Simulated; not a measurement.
# GaAs: the cost of one run

Computed with an electronic-structure code (DFT PBE+D3(BJ), scalar-relativistic, plane waves, PAW, unless a step's input says otherwise).

7 further runs of the same task are left out: 7 set aside as unsound or not needed.

**1. Starting point**

The structure is trigonal, space group P3m1 (No. 156). Conventional cell: a = 4.024 Å, b = 4.024 Å, c = 28.000 Å, α = 90.00°, β = 90.00°, γ = 120.00°. Ga (site symmetry 3m) is surrounded by 3 As at 2.40 Å. As (site symmetry 3m) is surrounded by 3 Ga at 2.40 Å.

As a file:

```
CELL_PARAMETERS angstrom
4.02415 0.00000 0.00000
-2.01208 3.48502 0.00000
0.00000 0.00000 28.00000
ATOMIC_POSITIONS crystal
Ga 0.33333 0.66667 0.51049
As 0.66667 0.33333 0.48951
```

This sheet was relaxed beforehand with the same method; its gap on the mesh is 1.23 eV.

**3. Plan of the scan**

Atoms count from 1 in the order of the input.

The upper layer of a bilayer is slid over the lower one; relaxed at each slide: nothing; the origin of the map has As4 above Ga1; the distance between the facing planes is held at 3.64 Å.

First coordinate, slide of the upper layer along the first cell vector, from As4 above Ga1: 9 values from 0.000 to 0.889, periodic. Second coordinate, slide of the upper layer along the second cell vector, from As4 above Ga1: 9 values from 0.000 to 0.889, periodic.

Nothing else is relaxed. Points are written as (first, second).

The two vectors of the plane (Å): (4.024, 0.000, 0.000); (-2.012, 3.485, 0.000).

(The set-up runs are not shown.)

**4. The run at (0/9, 0/9) of the map's two axes**

Contents of input.yaml:

```yaml
crystal:
  lattice:
    - [4.0241507464, 0.0, 0.0]
    - [-2.0120753732, 3.4850167751, 0.0]
    - [0.0, 0.0, 18.675206461]
  atoms:
    - { symbol: Ga, position: [0.3333333333, 0.6666666667, 0.2724255414] }
    - { symbol: As, position: [0.6666666667, 0.3333333333, 0.2409611915] }
    - { symbol: Ga, position: [0.0, 1.0, 0.4988007217] }
    - { symbol: As, position: [0.3333333333, 0.6666666667, 0.4673363718] }
basis:
  ecutwfc: 420
kpoints:
  mp_grid: { grid: [9, 9, 1] }
hamiltonian:
  xc: pbe
  pseudopotentials: { kind: paw, paw: { folder: soft_1 } }
  dispersion: d3bj
scf:
  occupations: { method: gaussian, width: 0.05 }
output:
  forces: true
  eigenvalues: true
efield:
  axis: 3
  dipole_correction: true
  ramp_width: 0.04
```

The run is started by

```sh
dft run input.yaml --threads 1 --pin off --max-ram 3072MiB --backend cpu --events-out ev --progress --plain --runs-dir out
```

What time and memory should one allow on 1 thread of Arm Neoverse N1, shared host?

About 21 s, with a peak of 0.43 GiB.
